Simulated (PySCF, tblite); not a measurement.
# BGeH₁₀O₃Si₂ radical, an adsorbate on a surface model as drawn (Ge site with back bonds O[SiH3], O[SiH3], O): infrared bands and interaction energy

What infrared bands and interaction energy should one expect for `[OH][Ge]([O][SiH3])[O][SiH3]` with `B`?

Programs: tblite 0.8.0 and PySCF 2.14.0. All values are calculated, for the isolated system unless a continuum is named. Atoms count from 0, parts from 1.

## Step 1: Starting point

17 atoms, charge 0, multiplicity 2; geometry: rigid parts in contact. Parts: 1 = atoms 0–12, `[OH][Ge]([O][SiH3])[O][SiH3]`, charge 0; 2 = atoms 13–16, `B`, charge 0.

## Step 2: Search for minima with GFN2-xTB

Job settings and geometry (Å):

```
{"job": {"kind": "dock", "xc": "GFN2-xTB", "basis": "xTB"}, "charge": 0, "multiplicity": 2, "parts": [{"atoms": "0-12", "charge": 0, "multiplicity": 2}, {"atoms": "13-16", "charge": 0, "multiplicity": 1}]}
Ge    -0.171824    -0.110859    -1.722361
O      1.339898     0.052469    -0.773591
Si     2.174377     0.796540     0.397605
O     -1.462417    -0.390565    -0.460705
Si    -1.952139     0.103821     1.000172
O     -0.022499    -1.738175    -2.451165
H      1.564446     2.089271     0.736173
H      3.514132     0.974587    -0.161725
H      2.139354    -0.101477     1.554671
H     -2.927829    -0.945527     1.311120
H     -0.846756     0.152820     1.958767
H     -2.579196     1.422998     0.871075
H     -0.769548    -2.305903    -2.260036
B     -2.628160     2.165638    -2.205264
H     -3.015589     1.147648    -1.793428
H     -3.098738     3.163235    -1.831999
H     -1.769422     2.186223    -2.991328
```

Method: GFN2-xTB search for minima from random contacts, gas phase.

On the command line:

```
> OMP_NUM_THREADS=1 python cluster_run.py task.json out
```

The driver reads the jobs from task.json and runs them one after another.

The program printed:

```text
step      E/eV     max force
  0    -654.93721    0.254
  1    -654.93901    0.231
  2    -654.94428    0.255
  3    -654.95112    0.426
  4    -654.96220    0.486
  5    -654.97046    0.372
  6    -654.97583    0.296
  7    -654.98157    0.356
  8    -654.98831    0.416
  9    -654.99610    0.339
 10    -655.00242    0.218
 11    -655.00663    0.166
 12    -655.00984    0.221
 13    -655.01297    0.216
 14    -655.01624    0.163
 15    -655.01915    0.157
 16    -655.02130    0.106
 17    -655.02264    0.101
 18    -655.02340    0.062
 19    -655.02402    0.071
 20    -655.02475    0.082
 21    -655.02557    0.111
 22    -655.02625    0.089
 23    -655.02664    0.051
 24    -655.02686    0.052
 25    -655.02711    0.063
 26    -655.02765    0.088
 27    -655.02824    0.081
 28    -655.02908    0.094
 29    -655.02991    0.097
 30    -655.03071    0.085
 31    -655.03144    0.094
 32    -655.03225    0.082
 33    -655.03317    0.083
 34    -655.03417    0.078
 35    -655.03513    0.109
 36    -655.03602    0.120
 37    -655.03681    0.110
 38    -655.03741    0.080
 39    -655.03776    0.080
 40    -655.03825    0.053
 41    -655.03870    0.046
 42    -655.03918    0.050
 43    -655.03957    0.051
 44    -655.03990    0.053
 45    -655.04025    0.045
 46    -655.04065    0.039
 47    -655.04104    0.054
 48    -655.04134    0.041
 49    -655.04157    0.032
 50    -655.04179    0.041
 51    -655.04204    0.051
 52    -655.04232    0.047
 53    -655.04258    0.036
 54    -655.04281    0.029
 55    -655.04300    0.043
 56    -655.04319    0.074
 57    -655.04340    0.060
 58    -655.04373    0.040
 59    -655.04405    0.040
 60    -655.04432    0.038
 61    -655.04449    0.030
 62    -655.04463    0.028
 63    -655.04481    0.034
 64    -655.04508    0.043
 65    -655.04538    0.053
 66    -655.04563    0.053
 67    -655.04584    0.050
 68    -655.04608    0.044
 69    -655.04640    0.053
 70    -655.04685    0.048
 71    -655.04739    0.056
 72    -655.04800    0.076
 73    -655.04870    0.075
 74    -655.04940    0.058
 75    -655.04996    0.047
 76    -655.05036    0.043
 77    -655.05061    0.062
 78    -655.05089    0.040
 79    -655.05119    0.040
 80    -655.05169    0.065
 81    -655.05212    0.071
 82    -655.05286    0.074
 83    -655.05379    0.065
 84    -655.05440    0.054
 85    -655.05497    0.070
 86    -655.05549    0.072
 87    -655.05613    0.058
 88    -655.05686    0.084
 89    -655.05771    0.074
 90    -655.05858    0.085
 91    -655.05950    0.078
 92    -655.06055    0.130
 93    -655.06240    0.145
 94    -655.06519    0.182
 95    -655.07081    0.329
 96    -655.07531    0.293
 97    -655.08337    0.481
 98    -655.08365    0.392
 99    -655.09902    0.198
100    -655.10749    0.221
101    -655.12898    0.319
102    -655.13928    0.396
103    -655.15779    0.493
104    -655.17107    0.328
105    -655.18161    0.317
106    -655.18936    0.256
107    -655.19669    0.246
108    -655.20599    0.213
109    -655.21570    0.200
110    -655.22430    0.171
111    -655.22922    0.228
112    -655.23214    0.184
113    -655.23582    0.200
114    -655.24307    0.195
115    -655.25004    0.209
116    -655.25583    0.230
117    -655.26174    0.231
118    -655.26776    0.168
119    -655.27320    0.155
120    -655.27744    0.239
121    -655.28059    0.228
122    -655.28354    0.174
123    -655.28711    0.099
124    -655.28892    0.109
125    -655.29056    0.123
126    -655.29208    0.109
127    -655.29357    0.092
128    -655.29488    0.082
129    -655.29607    0.108
130    -655.29733    0.104
131    -655.29870    0.081
132    -655.30005    0.107
133    -655.30139    0.127
134    -655.30276    0.099
135    -655.30400    0.071
136    -655.30512    0.084
137    -655.30615    0.077
138    -655.30711    0.088
139    -655.30812    0.080
140    -655.30918    0.078
141    -655.31016    0.081
142    -655.31104    0.073
143    -655.31170    0.094
144    -655.31223    0.058
145    -655.31264    0.060
146    -655.31297    0.043
147    -655.31324    0.043
148    -655.31362    0.048
149    -655.31403    0.049
150    -655.31445    0.051
151    -655.31479    0.049
152    -655.31508    0.048
153    -655.31539    0.044
154    -655.31585    0.044
155    -655.31648    0.055
156    -655.31724    0.059
157    -655.31806    0.061
158    -655.31900    0.092
159    -655.32013    0.106
160    -655.32163    0.118
161    -655.32360    0.124
162    -655.32592    0.103
163    -655.32823    0.118
164    -655.32987    0.096
165    -655.33104    0.195
166    -655.33228    0.274
167    -655.33367    0.079
168    -655.33480    0.067
169    -655.33615    0.108
170    -655.33687    0.080
171    -655.33749    0.041
172    -655.33785    0.047
173    -655.33821    0.041
174    -655.33849    0.036
175    -655.33870    0.040
176    -655.33886    0.026
177    -655.33900    0.028
178    -655.33916    0.030
179    -655.33933    0.034
180    -655.33950    0.028
181    -655.33966    0.031
182    -655.33980    0.033
183    -655.33991    0.041
184    -655.34002    0.031
185    -655.34011    0.021
186    -655.34020    0.023
187    -655.34029    0.029
188    -655.34040    0.033
189    -655.34053    0.030
190    -655.34067    0.028
191    -655.34083    0.033
192    -655.34100    0.051
193    -655.34120    0.038
194    -655.34145    0.040
195    -655.34169    0.035
196    -655.34185    0.027
197    -655.34198    0.028
198    -655.34215    0.026
199    -655.34235    0.031
200    -655.34258    0.032
201    -655.34258    0.032
202    -655.34360    0.283
203    -655.34212    0.142
204    -655.34404    0.066
205    -655.34463    0.042
206    -655.34450    0.176
207    -655.34518    0.022
208    -655.34543    0.028
209    -655.34544    0.216
210    -655.34612    0.029
211    -655.34637    0.028
212    -655.34681    0.052
213    -655.34651    0.094
214    -655.34692    0.062
215    -655.34735    0.038
216    -655.34750    0.009

distinct minima (kcal/mol above the lowest): 0.00
binding energy -10.173 kcal/mol
```

Step by step:

| step | energy from step 0 (eV) | largest force (eV/Å) |
| --- | --- | --- |
| 0 | 0.0000 | 0.2537 |
| 9 | -0.0589 | 0.3393 |
| 18 | -0.0862 | 0.0623 |
| 27 | -0.0910 | 0.0809 |
| 36 | -0.0988 | 0.1197 |
| 45 | -0.1030 | 0.0449 |
| 54 | -0.1056 | 0.0292 |
| 63 | -0.1076 | 0.0344 |
| 72 | -0.1108 | 0.0760 |
| 81 | -0.1149 | 0.0710 |
| 90 | -0.1214 | 0.0852 |
| 99 | -0.1618 | 0.1984 |
| 108 | -0.2688 | 0.2131 |
| 117 | -0.3245 | 0.2311 |
| 126 | -0.3549 | 0.1090 |
| 135 | -0.3668 | 0.0704 |
| 144 | -0.3750 | 0.0575 |
| 153 | -0.3782 | 0.0446 |
| 162 | -0.3887 | 0.1024 |
| 171 | -0.4003 | 0.0413 |
| 180 | -0.4023 | 0.0284 |
| 189 | -0.4033 | 0.0301 |
| 198 | -0.4049 | 0.0260 |
| 207 | -0.4080 | 0.0222 |
| 216 | -0.4103 | 0.0096 |

Close pairs (by a distance rule), those that changed most:

| bond | before (Å) | after (Å) | change (Å) |
| --- | --- | --- | --- |
| Ge0–B13 | 3.384 | 2.195 | -1.189 |
| Ge0–O3 | 1.826 | 1.783 | -0.043 |
| Ge0–O1 | 1.792 | 1.755 | -0.038 |
| Ge0–O5 | 1.789 | 1.758 | -0.031 |
| B13–H14 | 1.164 | 1.181 | +0.016 |
| B13–H16 | 1.164 | 1.180 | +0.016 |
| B13–H15 | 1.164 | 1.180 | +0.015 |
| O1–Si2 | 1.619 | 1.627 | +0.008 |

Contacts between the parts in the structure taken on (a selection, picked against the atoms' radii; other short pairs can be missing):

| atoms | distance (Å) | kind (by distance and angle) | angle (°) |
| --- | --- | --- | --- |
| Ge0···B13 | 2.19 | bonding distance | – |

## Step 3: Infrared spectrum: GFN2-xTB

Job settings and geometry (Å):

```
{"job": {"kind": "ir", "xc": "GFN2-xTB", "basis": "xTB"}, "charge": 0, "multiplicity": 2, "parts": [{"atoms": "0-12", "charge": 0, "multiplicity": 2}, {"atoms": "13-16", "charge": 0, "multiplicity": 1}]}
Ge    -0.716320     0.068936    -1.533682
O      0.950204     0.266612    -1.021600
Si     1.885308     0.972970     0.107711
O     -1.580775    -0.649330    -0.148953
Si    -2.072491    -0.266405     1.352616
O     -0.635225    -1.228984    -2.717217
H      1.407040     2.329900     0.394788
H      3.188075     0.966994    -0.554406
H      1.846166     0.156479     1.324241
H     -2.576780    -1.569903     1.788108
H     -0.953187     0.220360     2.163010
H     -3.125763     0.746952     1.263530
H     -1.367536    -1.845855    -2.695951
B     -1.624213     1.987484    -2.092871
H     -2.730932     1.633811    -2.303314
H     -1.449887     2.626896    -1.116675
H     -0.955856     2.245924    -3.030848
```

Level: GFN2-xTB harmonic vibrations, gas phase.

The program printed:

```text
mode    cm-1     km/mol
  1      -4.5      0.26
  2      37.7      0.39
  3      58.4      1.68
  4      63.3      3.91
  5      77.2      0.38
  6      85.6     37.35
  7      95.5     10.09
  8     106.4      1.15
  9     119.4     32.92
 10     127.2      4.36
 11     195.2      7.68
 12     211.1     34.73
 13     218.7     34.92
 14     253.5      5.90
 15     361.2     47.18
 16     387.7     63.56
 17     452.7      6.60
 18     473.1      8.94
 19     521.1    146.87
 20     589.6     38.83
 21     606.9     63.65
 22     609.9      6.91
 23     619.9     62.91
 24     727.3     88.23
 25     741.1    245.07
 26     747.6    276.94
 27     773.7    234.03
 28     779.3    118.58
 29     790.7    282.41
 30     817.3    434.94
 31     868.2     64.28
 32     887.8    192.79
 33     995.5    347.47
 34    1139.4     38.68
 35    1158.6     38.86
 36    2202.3    246.53
 37    2220.4    256.74
 38    2230.4    298.03
 39    2234.9    229.50
 40    2244.4     50.90
 41    2262.5    134.42
 42    2517.3      5.24
 43    2541.9    118.64
 44    2547.6    120.09
 45    3605.8     52.05
```

The strongest bands and the atoms that carry them:

| cm⁻¹ | km/mol | atoms |
| --- | --- | --- |
| 748 | 276.9 | H12 82 % |
| 791 | 282.4 | H7 17 %, H8 16 %, H6 14 %, Si2 12 % |
| 817 | 434.9 | H11 20 %, H10 19 %, H9 15 %, H8 11 % |
| 996 | 347.5 | H16 30 %, H14 29 %, H15 27 %, B13 14 % |
| 2220 | 256.7 | H10 51 %, H8 21 %, H11 15 % |
| 2230 | 298.0 | H8 49 %, H11 23 %, H10 10 % |

Strongest bands of the parts alone (cm⁻¹, km/mol): part 1: 795 (297), 818 (380), 2207 (321); part 2: 882 (277), 2729 (120), 2730 (120). Tight-binding stretches of bonds to Ge, As and heavier atoms can be hundreds of cm⁻¹ off.

On forming the cluster at 298.15 K and 1 atm (harmonic, kcal/mol): zero-point energy +1.88, all enthalpy terms beyond the electronic energy +1.37, −TΔS +9.64. 

## Step 4: Counterpoise and decomposition: PBE0-D3(BJ)/def2-SVP

Same as in step 3 but for these lines:

```diff
@@ -1,2 +1,2 @@
-{"job": {"kind": "ir", "xc": "GFN2-xTB", "basis": "xTB"}, "charge": 0, "multiplicity": 2, "parts": [{"atoms": "0-12", "charge": 0, "multiplicity": 2}, {"atoms": "13-16", "charge": 0, "multiplicity": 1}]}
+{"job": {"kind": "inter", "xc": "PBE0", "basis": "def2-SVP", "disp": "d3bj", "pairs": false}, "charge": 0, "multiplicity": 2, "parts": [{"atoms": "0-12", "charge": 0, "multiplicity": 2}, {"atoms": "13-16", "charge": 0, "multiplicity": 1}]}
 Ge    -0.716320     0.068936    -1.533682
```

Method: PBE0-D3(BJ)/def2-SVP interaction energy, counterpoise and uncorrected, gas phase.

The program printed:

```text
part 1, own basis, geometry of the cluster
coarse grid: 53088 points
cycle   1  E = -2884.2799656989  dE =  1.813e-02  |g| = 8.960e-01  |ddm| = 2.613e+00
cycle   2  E = -2883.6110596661  dE =  6.689e-01  |g| = 1.567e+00  |ddm| = 1.900e+00
cycle   3  E = -2884.5802569605  dE = -9.692e-01  |g| = 6.275e-02  |ddm| = 1.318e+00
cycle   4  E = -2884.5817002477  dE = -1.443e-03  |g| = 4.251e-02  |ddm| = 1.054e-01
cycle   5  E = -2884.5822312793  dE = -5.310e-04  |g| = 1.608e-02  |ddm| = 3.949e-02
cycle   6  E = -2884.5823358427  dE = -1.046e-04  |g| = 3.665e-03  |ddm| = 1.472e-02
cycle   7  E = -2884.5823406029  dE = -4.760e-06  |g| = 1.122e-03  |ddm| = 3.796e-03
final grid: 108120 points
cycle   8  E = -2884.5823437708  dE =  3.318e-07  |g| = 1.647e-03  |ddm| = 2.352e-03
cycle   9  E = -2884.5823414632  dE =  2.308e-06  |g| = 2.957e-03  |ddm| = 3.367e-03
cycle  10  E = -2884.5823447482  dE = -3.285e-06  |g| = 2.362e-04  |ddm| = 2.232e-03
cycle  11  E = -2884.5823447651  dE = -1.687e-08  |g| = 3.645e-05  |ddm| = 1.971e-04
cycle  12  E = -2884.5823447659  dE = -8.431e-10  |g| = 2.634e-05  |ddm| = 6.184e-05
converged SCF energy = -2884.5823447659

part 2, own basis, geometry of the cluster
coarse grid: 2952 points
cycle   1  E = -26.5158297138  dE = -2.170e-01  |g| = 8.971e-02  |ddm| = 1.574e+00
cycle   2  E = -26.5189220059  dE = -3.092e-03  |g| = 2.677e-02  |ddm| = 1.541e-01
cycle   3  E = -26.5192058309  dE = -2.838e-04  |g| = 5.286e-03  |ddm| = 3.029e-02
cycle   4  E = -26.5192160010  dE = -1.017e-05  |g| = 9.950e-04  |ddm| = 7.402e-03
cycle   5  E = -26.5192163538  dE = -3.528e-07  |g| = 1.763e-04  |ddm| = 1.417e-03
final grid: 27328 points
cycle   6  E = -26.5246819249  dE = -9.709e-06  |g| = 2.099e-03  |ddm| = 1.025e-02
cycle   7  E = -26.5246829830  dE = -1.058e-06  |g| = 1.268e-03  |ddm| = 4.099e-03
cycle   8  E = -26.5246835938  dE = -6.108e-07  |g| = 1.523e-05  |ddm| = 1.583e-03
cycle   9  E = -26.5246835939  dE = -1.128e-10  |g| = 4.187e-06  |ddm| = 2.577e-05
converged SCF energy = -26.5246835939

part 1, own basis, relaxed alone
coarse grid: 53088 points
cycle   1  E = -2884.2685994463  dE = -5.730e-02  |g| = 9.027e-01  |ddm| = 2.589e+00
cycle   2  E = -2883.5388456173  dE =  7.298e-01  |g| = 1.609e+00  |ddm| = 1.960e+00
cycle   3  E = -2884.5769911833  dE = -1.038e+00  |g| = 6.422e-02  |ddm| = 1.370e+00
cycle   4  E = -2884.5788009387  dE = -1.810e-03  |g| = 3.797e-02  |ddm| = 1.106e-01
cycle   5  E = -2884.5792099441  dE = -4.090e-04  |g| = 1.826e-02  |ddm| = 3.798e-02
cycle   6  E = -2884.5793441295  dE = -1.342e-04  |g| = 3.859e-03  |ddm| = 1.654e-02
cycle   7  E = -2884.5793501955  dE = -6.066e-06  |g| = 1.260e-03  |ddm| = 4.182e-03
final grid: 108120 points
cycle   8  E = -2884.5793476908  dE =  2.887e-07  |g| = 1.762e-03  |ddm| = 2.605e-03
cycle   9  E = -2884.5793450836  dE =  2.607e-06  |g| = 3.142e-03  |ddm| = 3.604e-03
cycle  10  E = -2884.5793487886  dE = -3.705e-06  |g| = 2.903e-04  |ddm| = 2.428e-03
cycle  11  E = -2884.5793488143  dE = -2.567e-08  |g| = 4.901e-05  |ddm| = 2.262e-04
cycle  12  E = -2884.5793488159  dE = -1.653e-09  |g| = 4.673e-05  |ddm| = 1.043e-04
cycle  13  E = -2884.5793488170  dE = -1.068e-09  |g| = 1.353e-05  |ddm| = 5.730e-05
cycle  14  E = -2884.5793488171  dE = -9.322e-11  |g| = 3.145e-06  |ddm| = 1.618e-05
converged SCF energy = -2884.5793488171

part 2, own basis, relaxed alone
coarse grid: 2952 points
cycle   1  E = -26.5249988062  dE = -2.142e-01  |g| = 7.570e-02  |ddm| = 1.579e+00
cycle   2  E = -26.5273992100  dE = -2.400e-03  |g| = 2.257e-02  |ddm| = 1.580e-01
cycle   3  E = -26.5275921853  dE = -1.930e-04  |g| = 8.024e-03  |ddm| = 3.851e-02
cycle   4  E = -26.5276167977  dE = -2.461e-05  |g| = 3.185e-04  |ddm| = 1.053e-02
cycle   5  E = -26.5276168416  dE = -4.392e-08  |g| = 9.994e-06  |ddm| = 6.180e-04
final grid: 27328 points
cycle   6  E = -26.5327310641  dE = -9.840e-06  |g| = 2.101e-03  |ddm| = 1.028e-02
cycle   7  E = -26.5327321633  dE = -1.099e-06  |g| = 1.222e-03  |ddm| = 4.062e-03
cycle   8  E = -26.5327327247  dE = -5.614e-07  |g| = 1.378e-05  |ddm| = 1.515e-03
cycle   9  E = -26.5327327248  dE = -7.812e-11  |g| = 2.206e-06  |ddm| = 2.560e-05
converged SCF energy = -26.5327327248

cluster
final grid: 135448 points
cycle   1  E = -2911.1296057204  dE = -7.596e-02  |g| = 1.372e-01  |ddm| = 1.055e+00
cycle   2  E = -2911.1254199642  dE =  4.186e-03  |g| = 1.889e-01  |ddm| = 3.178e-01
cycle   3  E = -2911.1424068183  dE = -1.699e-02  |g| = 3.144e-02  |ddm| = 1.815e-01
cycle   4  E = -2911.1428678302  dE = -4.610e-04  |g| = 8.229e-03  |ddm| = 3.759e-02
cycle   5  E = -2911.1429405440  dE = -7.271e-05  |g| = 2.493e-03  |ddm| = 2.172e-02
cycle   6  E = -2911.1429438817  dE = -3.338e-06  |g| = 1.791e-03  |ddm| = 4.748e-03
cycle   7  E = -2911.1429453941  dE = -1.512e-06  |g| = 5.341e-04  |ddm| = 2.062e-03
cycle   8  E = -2911.1429456642  dE = -2.702e-07  |g| = 1.462e-04  |ddm| = 9.730e-04
cycle   9  E = -2911.1429456973  dE = -3.311e-08  |g| = 7.037e-05  |ddm| = 4.026e-04
cycle  10  E = -2911.1429457032  dE = -5.851e-09  |g| = 3.597e-05  |ddm| = 1.687e-04
cycle  11  E = -2911.1429457041  dE = -9.095e-10  |g| = 1.956e-05  |ddm| = 5.954e-05
converged SCF energy = -2911.1429457041

part 1 in the basis of the cluster
final grid: 135448 points
cycle   1  E = -2884.5852683450  dE = -2.917e-03  |g| = 5.286e-03  |ddm| = 5.837e-01
cycle   2  E = -2884.5852802880  dE = -1.194e-05  |g| = 6.360e-03  |ddm| = 4.679e-02
cycle   3  E = -2884.5852955210  dE = -1.523e-05  |g| = 1.206e-03  |ddm| = 7.018e-03
cycle   4  E = -2884.5852963007  dE = -7.797e-07  |g| = 4.055e-04  |ddm| = 3.863e-03
cycle   5  E = -2884.5852963443  dE = -4.361e-08  |g| = 7.862e-05  |ddm| = 4.899e-04
cycle   6  E = -2884.5852963496  dE = -5.331e-09  |g| = 6.207e-05  |ddm| = 2.124e-04
cycle   7  E = -2884.5852963516  dE = -1.935e-09  |g| = 2.569e-05  |ddm| = 8.276e-05
cycle   8  E = -2884.5852963520  dE = -3.956e-10  |g| = 5.940e-06  |ddm| = 3.706e-05
converged SCF energy = -2884.5852963520

part 2 in the basis of the cluster
final grid: 135448 points
cycle   1  E = -26.5250915169  dE = -4.176e-04  |g| = 1.717e-03  |ddm| = 1.361e-01
cycle   2  E = -26.5250929044  dE = -1.387e-06  |g| = 5.069e-04  |ddm| = 4.235e-03
cycle   3  E = -26.5250929947  dE = -9.037e-08  |g| = 8.752e-05  |ddm| = 6.212e-04
cycle   4  E = -26.5250929984  dE = -3.728e-09  |g| = 6.910e-06  |ddm| = 1.379e-04
cycle   5  E = -26.5250929985  dE = -1.507e-11  |g| = 2.455e-06  |ddm| = 1.110e-05
converged SCF energy = -26.5250929985

Interaction energy (kcal/mol)
  counterpoise      -22.473
  uncorrected       -24.584
  dispersion part    -2.044
  deformation         3.246
  binding           -19.227

Decomposition of the uncorrected value (kcal/mol)
  electrostatic     -20.923
  Pauli              54.417
  orbital           -56.035
  dispersion         -2.044

Charge of each part in the cluster: 0.079 -0.079
```

Wall time 3 min (1 thread of Intel Xeon Platinum 8375C at 2.90GHz, shared host); peak memory 0.67 GiB.

Contacts at this geometry (a selection, picked against the atoms' radii; other short pairs can be missing):

| atoms | distance (Å) | kind (by distance and angle) | angle (°) |
| --- | --- | --- | --- |
| Ge0···B13 | 2.19 | bonding distance | – |

The decomposition goes in steps from the parts' own densities: electrostatics between them unchanged, then the rise on making their orbitals orthogonal (called Pauli here; it holds the exchange-correlation between the parts too, so it can be small or negative at long range), then orbital relaxation, then the dispersion term. Charges of the parts share the cluster's density out in proportion to the parts' own densities.

The SCF energies in the log hold no dispersion term; the tabulated energies do.

The parts:

| part | SMILES | deformation (kcal/mol) | HOMO alone (eV) | charge in the cluster (e) |
| --- | --- | --- | --- | --- |
| 1 | [OH][Ge]([O][SiH3])[O][SiH3] | -1.80 | -7.24 | 0.079 |
| 2 | B | 5.05 | -9.96 | -0.079 |

A deformation below zero shows that the part was relaxed at another level.

0.31 electrons are displaced on forming the cluster; the change lies nearest to B13 35 %; Ge0 13 %; H14, H15, H16 about 8 % each.

At this geometry Ge0 and B13 of different parts are bonded (2.19 Å), so this energy is that of a chemical bond rather than of a weak contact.

(Part 1 of 3 ends here.)
